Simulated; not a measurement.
# Nb3Te8Mo: from a guess to a relaxed structure, part 2 of 2

Aim: relax a trial structure of Nb3Te8Mo and see where it ends.

DFT PBE, scalar-relativistic, plane waves, PAW.

## (5) Full relaxation

The end of the coarse run is made exact in the group found at a tolerance of 0.06 Å and reduced to its primitive cell.

The input, input.yaml:

```yaml
crystal:
  lattice:
    - [3.6617054954, 0.0, 0.0]
    - [-1.8308527477, 3.1711299802, 0.0]
    - [0.0, 0.0, 29.35910177]
  atoms:
    - { symbol: Nb, position: [0.3333333333, 0.6666666667, 0.0] }
    - { symbol: Nb, position: [0.6666666667, 0.3333333333, 0.2502657673] }
    - { symbol: Nb, position: [0.6666666667, 0.3333333333, 0.7497342327] }
    - { symbol: Te, position: [0.3333333333, 0.6666666667, 0.1873405237] }
    - { symbol: Te, position: [0.3333333333, 0.6666666667, 0.686524043] }
    - { symbol: Te, position: [0.6666666667, 0.3333333333, 0.9369815126] }
    - { symbol: Te, position: [0.6666666667, 0.3333333333, 0.4397038112] }
    - { symbol: Te, position: [0.3333333333, 0.6666666667, 0.313475957] }
    - { symbol: Te, position: [0.3333333333, 0.6666666667, 0.8126594763] }
    - { symbol: Te, position: [0.6666666667, 0.3333333333, 0.0630184874] }
    - { symbol: Te, position: [0.6666666667, 0.3333333333, 0.5602961888] }
    - { symbol: Mo, position: [0.3333333333, 0.6666666667, 0.5] }
basis:
  ecutwfc: 420
kpoints:
  mp_grid: { grid: [12, 12, 2] }
hamiltonian:
  xc: pbe
scf:
  occupations: { method: gaussian, width: 0.1 }
output:
  forces: true
  stress: true
  eigenvalues: true
relax:
  adjacent_minimum: "off"
  f_tol: 0.01
  max_steps: 80
  cell: { stress_tol: 0.05 }
```

Launch:

```bash
$ dft run input.yaml --threads 4 --pin off --max-ram 8192MiB --backend cpu --events-out ev --progress --plain --runs-dir out
```

Log:

```text
Warning: RAYON_NUM_THREADS=4 ignored (pool sized by the plan → 4); use --threads N
Engine: dft, x86_64-unknown-linux-gnu
Pseudopotentials: kind: paw
Pseudopotential: Nb, paw, valence charge 13, recommended cutoff 420 eV (normal), Nb.paw
Pseudopotential: Te, paw, valence charge 16, recommended cutoff 420 eV (normal), Te.paw
Pseudopotential: Mo, paw, valence charge 14, recommended cutoff 420 eV (normal), Mo.paw
Functional definition: PBE
  parameter kappa = 0.804
  parameter beta = 0.06672455060314922
  exchange = pbe_x(kappa = kappa, mu = beta*pi^2/3)
  correlation = pbe_c(beta = beta)
Crystal: 12 atoms, lattice volume = 340.910 Å³
Basis set: ecut = 420 eV, 6603 PW (Γ), exchange–correlation on 50×50×400 points (8 copies of the dense FFT grid, shifted against one another)
Bands: 109, of which v1, the nominal top of the filled ones, is band 91 counted from 1 (90 counted from 0)
Symmetry: 12 space group operations
Space group: P-6m2 (ITA 187), of the structure as read, at distance tolerance 7.0e-5 Å
k-points: 38 of 288 (time reversal used)
Non-local potential: Nb, projectors of the file, l = 0: 3, l = 1: 2, l = 2: 2, l = 3: 1
Non-local potential: Te, projectors of the file, l = 0: 2, l = 1: 2, l = 2: 2, l = 3: 2
Non-local potential: Mo, projectors of the file, l = 0: 3, l = 1: 2, l = 2: 2, l = 3: 1
PAW form: soft (Blöchl's): semilocal exchange-correlation on the pseudo side does not see the compensation charge
PAW one-centre angular grid: Nb, 590 points (default); XC on 64 Gauss nodes
PAW one-centre angular grid: Te, 590 points (default); XC on 64 Gauss nodes
PAW one-centre angular grid: Mo, 590 points (default); XC on 64 Gauss nodes
Initial density: superposition of atomic densities (neutral atoms: chi_scale 0, normalization atom), corrected by the library's trained network
Initial wavefunctions: pseudopotential atomic-orbital guess
Functional: x = pbe(κ = 0.804, μ = 0.2195149727645171), c = pbe(β = 0.06672455060314922)
SCF iter   1: F=—  HF=-74457.250722 eV  |F-HF|=—  |Δ(HF+E_count)|=         —  Δρ=4.84e-3  dr2=2.36e-1  ethr=1.77e-3  ⟨swp⟩=6.4  Hψ=15479  notcnv=0  defer=10
preconditioner: auto → LDOS  [metal: Δε(μ)=0.010 eV  Ē_g=6.828 eV  σ=0.100 eV  W_gap=0.06  n_scr=100 (ndim 8)  ℏωp=16.7 eV  f_vac=0.053  D(μ)=11.03/eV (n_scr^D=100)  β→1.0]
SCF iter   2: F=—  HF=-74457.263650 eV  |F-HF|=—  |Δ(HF+E_count)|=   1.29e-2  Δρ=3.17e-3  dr2=8.66e-2  ethr=1.30e-4  ⟨swp⟩=2.0  Hψ=5900  notcnv=0  defer=87
SCF iter   3: F=—  HF=-74457.282301 eV  |F-HF|=—  |Δ(HF+E_count)|=   1.87e-2  Δρ=4.92e-3  dr2=2.53e-1  ethr=4.79e-5  ⟨swp⟩=2.0  Hψ=7398  notcnv=0  defer=87  recentre
SCF iter   4: F=—  HF=-74457.255187 eV  |F-HF|=—  |Δ(HF+E_count)|=   2.71e-2  Δρ=8.63e-4  dr2=6.67e-3  ethr=4.79e-5  ⟨swp⟩=2.0  Hψ=6506  notcnv=0  defer=58
SCF iter   5: F=—  HF=-74457.254687 eV  |F-HF|=—  |Δ(HF+E_count)|=   5.00e-4  Δρ=2.24e-4  dr2=2.73e-4  ethr=3.69e-6  ⟨swp⟩=1.9  Hψ=4693  notcnv=0  defer=50
SCF iter   6: F=—  HF=-74457.254716 eV  |F-HF|=—  |Δ(HF+E_count)|=   2.91e-5  Δρ=8.78e-5  dr2=3.37e-5  ethr=1.51e-7  ⟨swp⟩=2.0  Hψ=6851  notcnv=0  defer=50
SCF iter   7: F=—  HF=-74457.254769 eV  |F-HF|=—  |Δ(HF+E_count)|=   5.35e-5  Δρ=2.40e-5  dr2=2.79e-6  ethr=1.86e-8  ⟨swp⟩=2.0  Hψ=7008  notcnv=0  defer=49
SCF iter   8: F=—  HF=-74457.254770 eV  |F-HF|=—  |Δ(HF+E_count)|=   4.41e-7  Δρ=8.57e-6  dr2=2.48e-7  ethr=1.54e-9  ⟨swp⟩=2.0  Hψ=6989  notcnv=0  defer=49
SCF iter   9: F=-74457.254770 eV  HF=-74457.254770 eV  |F-HF|=5.98e-9  |Δ(HF+E_count)|=   2.42e-7  Δρ=2.18e-6  dr2=1.78e-8  ethr=5.52e-11  ⟨swp⟩=10.6  Hψ=17431  notcnv=0
SCF 1 converged in 9 iterations: F = -74457.254770 eV  dr2 = 1.78e-8
relax step   1: F+E_penalty+E_count = -74457.25476985 eV  Δ(F+E_penalty+E_count) = +0.000e0 eV  max|allowed force component| = 7.189e-2 eV/Å  Δτ_max = 0.0000 Å  P = -0.088 GPa  Ω = 340.910 Å³  (9 SCF iters, dr2 threshold 1.00e-7 eV, accepted)
[... 16 lines left out ...]
relax step   2: F+E_penalty+E_count = -74457.24931328 eV  Δ(F+E_penalty+E_count) = +5.457e-3 eV  max|allowed force component| = 1.169e-1 eV/Å  Δτ_max = 0.0292 Å  P = +0.070 GPa  Ω = 336.085 Å³  energy of the carried Pulay correction = +7.779e-4 eV  (9 SCF iters, dr2 threshold 3.23e-7 eV, rejected (line search))
[... 16 lines left out ...]
relax step   3: F+E_penalty+E_count = -74457.25643693 eV  Δ(F+E_penalty+E_count) = -1.667e-3 eV  max|allowed force component| = 2.482e-2 eV/Å  Δτ_max = 0.0142 Å  P = +0.017 GPa  Ω = 339.267 Å³  energy of the carried Pulay correction = +2.637e-4 eV  (11 SCF iters, accepted)
[... 13 lines left out ...]
relax step   4: F+E_penalty+E_count = -74457.25664102 eV  Δ(F+E_penalty+E_count) = -2.041e-4 eV  max|allowed force component| = 1.239e-2 eV/Å  Δτ_max = 0.0137 Å  P = -0.008 GPa  Ω = 338.921 Å³  energy of the carried Pulay correction = +3.193e-4 eV  (8 SCF iters, dr2 threshold 3.85e-8 eV, accepted)
[... 12 lines left out ...]
relax step   5: F+E_penalty+E_count = -74457.25670457 eV  Δ(F+E_penalty+E_count) = -6.356e-5 eV  max|allowed force component| = 4.641e-3 eV/Å  Δτ_max = 0.0060 Å  P = -0.010 GPa  Ω = 338.802 Å³  energy of the carried Pulay correction = +3.385e-4 eV  (8 SCF iters, dr2 threshold 9.60e-9 eV, accepted)
[... 11 lines left out ...]
relax step   6: F+E_penalty+E_count = -74457.25635112 eV  Δ(F+E_penalty+E_count) = +3.535e-4 eV  max|allowed force component| = 4.613e-3 eV/Å  Δτ_max = 0.0000 Å  P = -0.010 GPa  Ω = 338.802 Å³  stress off target by 2.61e-2 GPa  SCF on the basis re-selected at this cell (its energy is not comparable with the rows above)  (6 SCF iters)
basis re-selected at this cell: Δ(F+E_penalty+E_count) = +3.535e-4 eV, ΔP = +0.000 GPa vs the last step (what re-selecting the basis moved, of the pressure what is left beyond the Pulay correction that the steps carried, after the strain that the cell walked since its last selection, with what the two solves' SCF thresholds leave and, on support functions, any second-order correction that the steps lacked; it is no measure of the basis error at this ecutwfc). This SCF's stress stands 2.61e-2 GPa from its target on what of the cell is left free (relax.cell.stress_tol is 5.00e-2 GPa) and its largest allowed force component is 4.61e-3 eV/Å (relax.f_tol is 1.00e-2 eV/Å): within both
SCF converged after 6 iterations
Free energy (F): -74457.256351 eV
Harris-Foulkes:  -74457.256351 eV  (|F-HF|=1.46e-11)
Internal energy: -74457.199435 eV  (E = F + TS)
E sigma→0 (E₀):  -74457.227893 eV
Entropy (-TS):   -0.056917 eV (-4.743 meV/atom)
Fermi energy:    10.444250 eV
--- Per-component energies (eV) ---
  E_band       = -2532.617073
  E_kinetic    = 3064.487459
  E_local      = -15675.437152  (includes V_loc(G=0)·N_el)
  E_nonlocal   = -1976.859799
  E_hartree    = 8631.717962
  E_xc         = -1702.527752
  E_vxc        = -1698.690640  (∫ρ·V_xc dr)
  E_paw        = -49722.894476  (= ΣΔE_a)
  E_vpaw       = -3509.551540  (= ΣTr[D̂ρ^β])
  E_aug_tail   = -0.001353  (compensation charges beyond the density's cutoff)
  E_ewald      = -17075.684324
  E_smearing   = -0.056917  (= −TS)
  E_closure    = 0.000000  (closes the sum)
  Σ components = -74457.256351   (vs F -74457.256351, Δ=0.00e0)
--- Forces (eV/Å), atoms counted from 1 ---
  atom   1  Nb     0.00000000     0.00000000    -0.00000000
  atom   2  Nb    -0.00000000     0.00000000     0.00018676
  atom   3  Nb    -0.00000000     0.00000000    -0.00018676
  atom   4  Te    -0.00000000     0.00000000     0.00210026
  atom   5  Te     0.00000000    -0.00000000     0.00192165
  atom   6  Te    -0.00000000     0.00000000     0.00239299
  atom   7  Te     0.00000000     0.00000000     0.00461350
  atom   8  Te    -0.00000000    -0.00000000    -0.00192165
  atom   9  Te     0.00000000    -0.00000000    -0.00210026
  atom  10  Te    -0.00000000     0.00000000    -0.00239299
  atom  11  Te    -0.00000000     0.00000000    -0.00461350
  atom  12  Mo     0.00000000    -0.00000000    -0.00000000
  max |Σ_I F_I| component: 2.31e-17 eV/Å
--- Stress (GPa, compression-positive) ---
       -0.002222      -0.000000      -0.000000
        0.000000      -0.002222       0.000000
       -0.000000       0.000000      -0.026095
  P = ⅓ Tr σ = -0.0102 GPa (-0.102 kbar)
--- Band table (eV; the first three rows and the last of 38) ---
  k-point 0: bands = ["-50.5350", "-44.4698", "-44.4698", "-44.4697", "-26.2675", "-26.2675", "-26.2562", "-26.2562", "-26.2100", "-26.2100", "-26.1997", "-26.1997", "-26.1886", "-26.1781", "-25.8424", "-25.8424", "-25.8424", "-25.8424", "-25.8321", "-25.8321", "-25.8297", "-25.8297", "-25.8264", "-25.8264", "-25.8264", "-25.8264", "-25.7993", "-25.7993", "-25.7993", "-25.7993", "-25.7887", "-25.7887", "-25.7853", "-25.7853", "-25.7846", "-25.7846", "-25.7824", "-25.7824", "-25.7824", "-25.7824", "-25.7749", "-25.7686", "-25.7667", "-25.7667", "-24.6282", "-24.5732", "-24.5732", "-20.5294", "-20.5294", "-20.5263", "-20.5004", "-20.5004", "-20.4997", "-20.4997", "-20.4997", "-20.4997", "-2.0973", "-1.7022", "-1.6590", "-1.5636", "-1.1183", "-0.8555", "-0.7705", "-0.6540", "5.2403", "5.6384", "5.7648", "6.2706", "8.0081", "8.4185", "8.4185", "8.8729", "8.9104", "9.1963", "9.1963", "9.2052", "9.2052", "9.2122", "9.2122", "9.2170", "9.2170", "10.0446", "10.0446", "10.0481", "10.0541", "10.0541", "10.0705", "10.0705", "10.1027", "10.6547", "10.9263", "11.0628", "12.9720", "12.9720", "13.2463", "13.2463", "13.4253", "13.4253", "13.4482", "13.4482", "13.4697", "13.4697", "13.6385", "13.6385", "13.6931", "13.6931", "13.7486", "13.7486", "15.4999"]
[... 3 lines left out ...]
--- Relaxed structure (5 steps of the walk, 4 accepted, 1 SCFs on fresh bases) ---
  F+E_penalty+E_count = -74457.25635112 eV   max|allowed force component| = 4.613e-3 eV/Å   (the final SCF, on the basis selected at the relaxed cell)
  cell:  # Å, volume = 338.8018 Å³
    - [3.6555852111189253, -1.2921723999624572e-32, -8.412580728922249e-35]
    - [-1.8277926055594627, 3.1658296585276897, -2.6558477197241405e-19]
    - [-6.745103178799879e-34, -2.458849179186465e-18, 29.275289385452584]
  atoms:
    - { symbol: Nb, position: [0.3333333333333332, 0.6666666666666665, -2.7696747527713523e-21] }
    - { symbol: Nb, position: [0.6666666666666665, 0.33333333333333326, 0.25130247565421887] }
    - { symbol: Nb, position: [0.6666666666666665, 0.33333333333333326, 0.7486975243457812] }
    - { symbol: Te, position: [0.3333333333333332, 0.6666666666666665, 0.18790361862261729] }
    - { symbol: Te, position: [0.3333333333333332, 0.6666666666666665, 0.6853680617076163] }
    - { symbol: Te, position: [0.6666666666666665, 0.33333333333333326, 0.9365897013248883] }
    - { symbol: Te, position: [0.6666666666666665, 0.33333333333333326, 0.4394681067084416] }
    - { symbol: Te, position: [0.3333333333333332, 0.6666666666666665, 0.31463193829238373] }
    - { symbol: Te, position: [0.3333333333333332, 0.6666666666666665, 0.8120963813773829] }
    - { symbol: Te, position: [0.6666666666666665, 0.33333333333333326, 0.06341029867511157] }
    - { symbol: Te, position: [0.6666666666666665, 0.33333333333333326, 0.5605318932915586] }
    - { symbol: Mo, position: [0.3333333333333332, 0.6666666666666665, 0.5] }
```

Run time: 7.4 min. Hardware: 4 threads of Intel Xeon at 2.50GHz (Skylake/Cascade Lake), shared host; peak memory 1.7 GiB.

Step by step:

```
step  E - E(step 1) (eV/cell)  largest force component (eV/Å)  pressure (GPa)  volume (Å³)
   1                   0.0000                          0.0719           -0.09       340.91
   2                   0.0055                          0.1169            0.07       336.08
   3                  -0.0017                          0.0248            0.02       339.27
   4                  -0.0019                          0.0124           -0.01       338.92
   5                  -0.0019                          0.0046           -0.01       338.80
   6                  -0.0016                          0.0046           -0.01       338.80
```

Step 1 is the start. Step 6 repeats the geometry before it on a plane-wave basis chosen anew for that cell, so its energy need not be comparable with the rows above. Step 2 was tried and not accepted.

|  | before | after | change |
| --- | --- | --- | --- |
| a (Å) | 3.662 | 3.656 | -0.2 % |
| b (Å) | 3.662 | 3.656 | -0.2 % |
| c (Å) | 29.359 | 29.275 | -0.3 % |
| volume (Å³/atom) | 28.41 | 28.23 | -0.6 % |
| shortest distance (Å) | 2.757 | 2.756 | -0.1 % |
| space group (0.01 Å) | P-6m2 | P-6m2 | same |

Forces and stress were held to the start's 12 operations: a distortion of lower symmetry was not tested.

## (6) Outcome

This closing draws on all 2 parts. Changes of volume or cell count from the first structure of part 1.

| quantity | value |
| --- | --- |
| symmetry at the end (tolerance 0.05 Å) | space group P-6m2 (No. 187) |
| conventional cell | a = 3.656 Å, b = 3.656 Å, c = 29.275 Å, α = 90.00°, β = 90.00°, γ = 120.00° |
| volume | 28.23 Å³/atom |
| energy over the elements | -0.39 eV/atom |
| gap on the mesh | none (metal) |

The space group P-6m2 (No. 187) is kept, and the volume per atom shrinks by 1.2 % from the first guess. A negative formation energy is needed for stability but isn't enough; other structures and compounds were not set against it here. No finished test with a distortion of lower symmetry is shown, so the end may be a saddle point. The runs treat Te without spin-orbit coupling. Layers here are held mostly by dispersion, which this level lacks, so their spacing and the stiffness across them are unreliable there. Other magnetic orders were not searched.
